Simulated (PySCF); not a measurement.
# C2H6ClIn (InMe2Cl): the cost of one run

Computed with PySCF 2.14.0. Level: levels as typed in each script, gas phase, geometry from GFN2-xTB.

## (1) Starting geometry

10 atoms, charge 0, spin multiplicity 1.

Bond lengths: In1–C2 2.241 Å, In1–C6 2.241 Å, In1–Cl10 2.322 Å, C2–H3 1.088 Å, C2–H4 1.088 Å, C2–H5 1.088 Å, C6–H7 1.088 Å, C6–H8 1.088 Å, C6–H9 1.088 Å. Angles: C2–In1–C6 136.1°, C2–In1–Cl10 112.0°, C6–In1–Cl10 111.9°, In1–C2–H3 109.7°, In1–C2–H4 110.0°, In1–C2–H5 107.3°, H3–C2–H4 109.5°, H3–C2–H5 110.0°, H4–C2–H5 110.2°, In1–C6–H7 109.7°, In1–C6–H8 110.0°, In1–C6–H9 107.3°, H7–C6–H8 109.5°, H7–C6–H9 110.0°, H8–C6–H9 110.2°.

Geometry (Å):

```
In   -0.2815    0.0010    0.0001
C    -1.1308   -2.0724    0.0002
H    -1.6805   -2.2437   -0.9230
H    -1.7973   -2.2019    0.8501
H    -0.2945   -2.7646    0.0701
C    -1.1076    2.0841   -0.0005
H    -1.6554    2.2615    0.9226
H    -1.7726    2.2210   -0.8504
H    -0.2636    2.7669   -0.0703
Cl    2.0404   -0.0095   -0.0001
```

## (2) Density, bond paths and surface potential (B3LYP/def2-svpd)

Contents of input.py:

```python
import numpy as np
from pyscf import gto, scf, dft
from pyscf.scf import atom_ks, atom_hf
from scipy.linalg import block_diag

def solve(mol, dm0=None, hcore=None):
    mf = (dft.UKS if mol.spin else dft.RKS)(mol, xc='b3lyp')
    mf.grids.level = 3
    mf = mf.density_fit(auxbasis='def2-universal-jkfit')
    mf.conv_tol, mf.max_cycle = 1e-8, 80
    if hcore is not None:
        mf.get_hcore = lambda *args: hcore
    mf.kernel(dm0)
    if not mf.converged:
        mf = mf.newton().run(mf.mo_coeff, mf.mo_occ, max_cycle=30)
    assert mf.converged, 'SCF not converged'
    return mf

mol = gto.M(atom='''
In    -0.28148     0.00105     0.00006
C     -1.13077    -2.07237     0.00022
H     -1.68046    -2.24367    -0.92295
H     -1.79732    -2.20189     0.85007
H     -0.29446    -2.76462     0.07013
C     -1.10758     2.08406    -0.00046
H     -1.65544     2.26148     0.92265
H     -1.77255     2.22102    -0.85039
H     -0.26360     2.76694    -0.07027
Cl     2.04037    -0.00946    -0.00005
''', basis='def2-svpd', ecp={'In': 'def2-svpd'}, charge=0, spin=0, verbose=4)
mf = solve(mol)
mf.analyze()
# spherically averaged free atoms, for the promolecule
atom_ks.AtomSphAverageRKS.init_guess_by_vsap = lambda self, mol=None: self.init_guess_by_minao(mol)  # core potentials
atm = atom_ks.get_atm_nrks(mol, xc='b3lyp')
pro = block_diag(*[(atm[a[0]][2] * atm[a[0]][3]) @ atm[a[0]][2].T for a in mol._atom])
np.savez('result.npz', e=mf.e_tot, c=mf.mo_coeff, occ=mf.mo_occ, eps=mf.mo_energy, pro=pro, dip=mf.dip_moment(verbose=0), s2=mf.spin_square()[0])
```

Launch:

```bash
> OMP_NUM_THREADS=1 python input.py
```

What time and memory should one allow on 1 thread of Arm Neoverse V2, shared host?

About 20 s, with a peak of 0.58 GiB.
